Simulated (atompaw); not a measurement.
# A PAW (atompaw) potential for ruthenium, from input to tests

Task: generate the file, and judge it by its logarithmic derivatives, its ghosts and its cutoff.

The numbers are computed with atompaw 4.2.0.5 (PBE, scalar-relativistic, spin-unpolarised reference atom).

## 1. The atom and the settings

The settings as typed:

| Item | Value |
| --- | --- |
| element | ruthenium (Ru, Z = 44) |
| type | PAW |
| frozen core | [Kr] |
| valence charge | 8 |
| reference configuration | 4d7 5s0.5 5p0 (charge +0.5) |
| partial waves | 5s (bound): rc 3.00 bohr; 5s channel at 2.5 Ry: rc 2.85 bohr; 5p (bound, empty): rc 3.00 bohr; 5p channel at 1.4 Ry: rc 3.00 bohr; 4d (bound): rc 2.05 bohr; 4d channel at 0.95 Ry: rc 2.05 bohr |
| local potential | bessel scheme, radius 2.75 bohr |
| core correction | smooth core density matched at 2.65 bohr |
| augmentation charge | besselshape compensation charge, radius 2.85 bohr; PAW radius 3.00 bohr; waves and projectors: custom polynom2 7 10 vanderbiltortho |

An earlier all-electron run gives the scale for the radii.

All-electron outer shells of the reference configuration (PBE, scalar-relativistic, ld1.x):

| shell | level (eV) | outermost node (bohr) | outermost maximum (bohr) |
| --- | --- | --- | --- |
| 4s | -79.90 | 0.48 | 0.92 |
| 4p | -49.97 | 0.49 | 0.98 |
| 4d | -8.72 | 0.48 | 1.21 |
| 5s | -7.26 | 1.23 | 2.66 |
| 5p | -3.38 | 1.40 | 3.55 |

## 2. Generating the potential

Ru.input reads:

```
Ru 44
GGA-PBE scalarrelativistic loggrid 1500 logderivrange -3 5 201
5 5 4 0 0 0
5 0 0.5
5 1 0
4 2 7
0 0 0
c
c
c
c
v
c
c
c
v
c
v
2
3.00 2.85 2.75 2.65
y
2.5
n
y
1.4
n
y
0.95
n
custom polynom2 7 10 vanderbiltortho besselshape
bessel
3.00
2.85
3.00
3.00
2.05
2.05
PWSCFOUT
UPFDX 0.0125d0 UPFXMIN -7.d0 UPFZMESH 44.d0
END
```

Launch:

```sh
$ atompaw < Ru.input > Ru.log
```

The output, the file Ru (summary file):

```text
 Completed calculations for Ru (AE)

 Exchange-correlation type: GGA, Perdew-Burke-Ernzerhof

 Radial integration grid is logarithmic 
 r0 =   1.9588811E-04 h =   8.6190767E-03   n =      1500 rmax =   8.0000000E+01

 Scalar relativistic calculation

 AEatom converged in  37 iterations
   nz     =  44.00
   delta  =       4.901437697609E-17

 All Electron Orbital energies:         
  n  l      occupancy      energy
  1  0      2.0000000E+00 -1.6126433E+03
  2  0      2.0000000E+00 -2.3208178E+02
  3  0      2.0000000E+00 -4.1080694E+01
  4  0      2.0000000E+00 -5.8727795E+00
  5  0      5.0000000E-01 -5.3338593E-01
  2  1      6.0000000E+00 -2.0787809E+02
  3  1      6.0000000E+00 -3.3126540E+01
  4  1      6.0000000E+00 -3.6724765E+00
  5  1      0.0000000E+00 -2.4812762E-01
  3  2      1.0000000E+01 -2.0329572E+01
  4  2      7.0000000E+00 -6.4090470E-01

 Total energy
   Total                    :    -9061.29482576591727

 ---
 Completed calculations for Ru (SC)

 Exchange-correlation type: GGA, Perdew-Burke-Ernzerhof

 Radial integration grid is logarithmic 
 r0 =   1.9588811E-04 h =   8.6190767E-03   n =      1500 rmax =   8.0000000E+01

 Scalar relativistic calculation

 SCatom converged in   1 iterations
   nz     =  44.00
   delta  =       3.684993683689E-18

 Valence Electron Orbital energies:         
  n  l      occupancy      energy
   5  0      5.0000000E-01 -5.3338593E-01
   5  1      0.0000000E+00 -2.4812761E-01
   4  2      7.0000000E+00 -6.4090470E-01

 Total energy
   Total                    :    -9061.29482576632472
   Valence                  :     -288.92834871770890

 PAW parameters: 
       lmax =            2
         rc =    3.0244073570645660     
        irc =         1120
   rc_shape =    2.8719672825115250     
    rc_vloc =    2.7508195126961756     
    rc_core =    2.6575909832727644     
   Vloc: truncated form - Vps(r)=A.sin(qr)/r for r<rc
   Projector type: improved polynomial pseudization + Vanderbilt ortho.
   Bessel compensation charge shape zeroed at   2.8720E+00

 Number of basis functions     6
 No.   n  nodes  l      Energy         Cp coeff         Occ
  1    5    4    0   -0.5333859E+00  0.6587240E+01  0.5000000E+00
  2  999    5    0    0.2500000E+01  0.1083040E+01  0.0000000E+00
  3    5    3    1   -0.2481276E+00  0.4695133E+02  0.0000000E+00
  4  999    4    1    0.1400000E+01  0.3561881E+00  0.0000000E+00
  5    4    1    2   -0.6409047E+00 -0.5626399E+01  0.7000000E+01
  6  999    2    2    0.9500000E+00 -0.1180221E+02  0.0000000E+00

 Eigenvalues of overlap operator (in the basis of projectors):
    1        8.43046254E-02
    2        9.96924649E-01
    3        2.15559311E+00
    4        1.50935846E+01
    5        2.06758109E+01
    6        1.74948204E+02

 Orbital leakage outside PAW augmentation regions
   orb  is_core?  %out_of_sphere
   1 0    T           0.00
   2 0    T           0.00
   3 0    T           0.00
   4 0    T           0.01
   5 0    F          50.61
   2 1    T           0.00
   3 1    T           0.00
   4 1    T           0.10
   5 1    F          78.82
   3 2    T           0.00
   4 2    F           6.65

 Summary of PAW energies
   Total valence energy     :   -288.92835199625938
   Smooth energy            :     20.79769287417585
   One center               :   -309.72604487043526
   Smooth kinetic           :     16.97920947256768
   Vloc energy              :      4.52568237730496
   Smooth exch-corr         :     -4.28700745841991
   One-center xc            :   -262.31459657704727
```

It took 8.4 s on 1 thread of Intel Xeon Platinum 8259CL at 2.50GHz, shared host.

All-electron and pseudo partial waves u(r) = r·R(r), from the program's wave files:

| r (bohr) | 4d AE | 4d PS |
| --- | --- | --- |
| 0.115 | -0.2018 | 0.0014 |
| 0.231 | -0.3908 | 0.0108 |
| 0.346 | -0.2950 | 0.0348 |
| 0.462 | -0.0500 | 0.0780 |
| 0.577 | 0.2140 | 0.1405 |
| 0.692 | 0.4394 | 0.2202 |
| 0.808 | 0.6094 | 0.3122 |
| 0.923 | 0.7213 | 0.4071 |
| 1.038 | 0.7853 | 0.4975 |
| 1.154 | 0.8128 | 0.5764 |
| 1.269 | 0.8135 | 0.6367 |
| 1.385 | 0.7962 | 0.6769 |
| 1.500 | 0.7675 | 0.6958 |
| 1.615 | 0.7318 | 0.6954 |
| 1.731 | 0.6919 | 0.6780 |
| 1.846 | 0.6509 | 0.6478 |
| 1.962 | 0.6094 | 0.6092 |
| 2.077 | 0.5690 | 0.5690 |
| 2.192 | 0.5300 | 0.5300 |
| 2.308 | 0.4925 | 0.4925 |
| 2.423 | 0.4572 | 0.4572 |
| 2.538 | 0.4240 | 0.4240 |
| 2.654 | 0.3925 | 0.3925 |
| 2.769 | 0.3634 | 0.3634 |
| 2.885 | 0.3359 | 0.3359 |
| 3.000 | 0.3106 | 0.3106 |

## 3. Does it scatter like the atom?

Taken from the files of the generation run. The phase is arctan(r·u′/u) with u = r·R, unwrapped, with energies in Ry. A pole is an energy at which the radial function vanishes at the test radius. The pseudo phase is shifted by a multiple of π to meet the all-electron one at the reference energy. Levels narrower than the energy grid can be missing from the poles. The last column is the largest difference on the grid between −1 and +1 Ry.

```tsv
channel	radius (bohr)	reference (Ry)	poles AE	poles PS	window around the reference with phases within 0.05 rad (Ry)	largest difference near zero (rad)
s	3.02	-0.53	0.83	0.83, 4.93	below 3.4	0.001
p	3.02	-0.25	1.80	1.80	below 3.6	0.001
d	3.02	-0.64	-0.47, 3.66	-0.47, 3.79	the whole range	0.001
```

Phases (rad) along the scan:

| E (Ry) | d AE | d PS | p AE | p PS |
| --- | --- | --- | --- | --- |
| -3.00 | 1.373 | 1.373 | 1.366 | 1.359 |
| -2.52 | 1.352 | 1.352 | 1.339 | 1.335 |
| -2.04 | 1.322 | 1.322 | 1.303 | 1.301 |
| -1.56 | 1.270 | 1.270 | 1.250 | 1.248 |
| -1.08 | 1.121 | 1.122 | 1.154 | 1.153 |
| -0.60 | -1.305 | -1.305 | 0.933 | 0.933 |
| -0.12 | -1.774 | -1.774 | 0.157 | 0.157 |
| 0.36 | -1.935 | -1.935 | -1.006 | -1.007 |
| 0.84 | -2.216 | -2.216 | -1.359 | -1.359 |
| 1.32 | -3.131 | -3.128 | -1.494 | -1.494 |
| 1.80 | -4.164 | -4.158 | -1.571 | -1.571 |
| 2.28 | -4.471 | -4.465 | -1.628 | -1.629 |
| 2.76 | -4.596 | -4.589 | -1.683 | -1.687 |
| 3.24 | -4.667 | -4.658 | -1.748 | -1.762 |
| 3.72 | -4.718 | -4.706 | -1.849 | -1.907 |
| 4.20 | -4.762 | -4.745 | -2.073 | -2.481 |
| 4.68 | -4.806 | -4.780 | -2.894 | -4.166 |

## 4. Plane-wave convergence, by spherical Bessel functions

A separate test, outside the generator: the pseudo-atom's Hamiltonian at the reference potential is diagonalised in spherical Bessel functions j_l(qr) that vanish at 20 bohr, with q² up to the cutoff.

All-electron valence levels (Ry): 5s -0.5334, 5p -0.2481, 4d -0.6409. The lowest levels of each channel (Ry) by cutoff; the last column sums, over occupied levels, occupation times the distance from the level at 400 Ry. A positive value at high cutoff is not a bound level.

| cutoff (Ry) | s #1 | p #1 | d #1 | f #1 | Σ f·Δε (mRy) |
| --- | --- | --- | --- | --- | --- |
| 8 | -0.5329 | -0.2479 | -0.2853 | 0.0321 | 2489.2 |
| 10 | -0.5332 | -0.2479 | -0.4397 | 0.0321 | 1408.4 |
| 12 | -0.5333 | -0.2480 | -0.5493 | 0.0321 | 641.2 |
| 15 | -0.5333 | -0.2481 | -0.6069 | 0.0321 | 238.4 |
| 18 | -0.5333 | -0.2481 | -0.6361 | 0.0321 | 33.8 |
| 21 | -0.5334 | -0.2481 | -0.6401 | 0.0321 | 6.0 |
| 25 | -0.5334 | -0.2481 | -0.6408 | 0.0321 | 1.1 |
| 30 | -0.5334 | -0.2481 | -0.6408 | 0.0321 | 0.8 |
| 35 | -0.5334 | -0.2481 | -0.6408 | 0.0321 | 0.6 |
| 40 | -0.5334 | -0.2481 | -0.6408 | 0.0321 | 0.6 |
| 400 | -0.5334 | -0.2481 | -0.6409 | 0.0321 | 0.0 |

The sum stays within 10 mRy from 21 Ry and within 1 mRy from 30 Ry. The sum leaves out empty levels, which can need more. Ghost test: no level below the all-electron spectrum of its channel (s, p, d, f tested).

## 5. What came out

| quantity | value |
| --- | --- |
| cutoffs for 10 and 1 mRy, occupied levels | 21 Ry and 30 Ry |
| bound ghosts | none found |
| largest phase difference near zero energy, channels read | 0.001 rad |
| lowest eigenvalue of the overlap (Bessel basis) | 0.773 (s) |
| share of valence orbitals outside the PAW sphere | 5s 51 %, 5p 79 %, 4d 7 % |
| UPF file | written |

In words: By its cutoff, 21 Ry for the looser tolerance, it is soft on the atom at that tolerance. The slowest occupied level is 4d: taken alone it needs 21 Ry to come within 1 mRy, against 6 Ry or less for 5s. No bound ghost shows below the valence levels. Near zero energy the phases of the channels with partial waves agree within 0.001 rad. All of this concerns the isolated atom, not yet a solid.
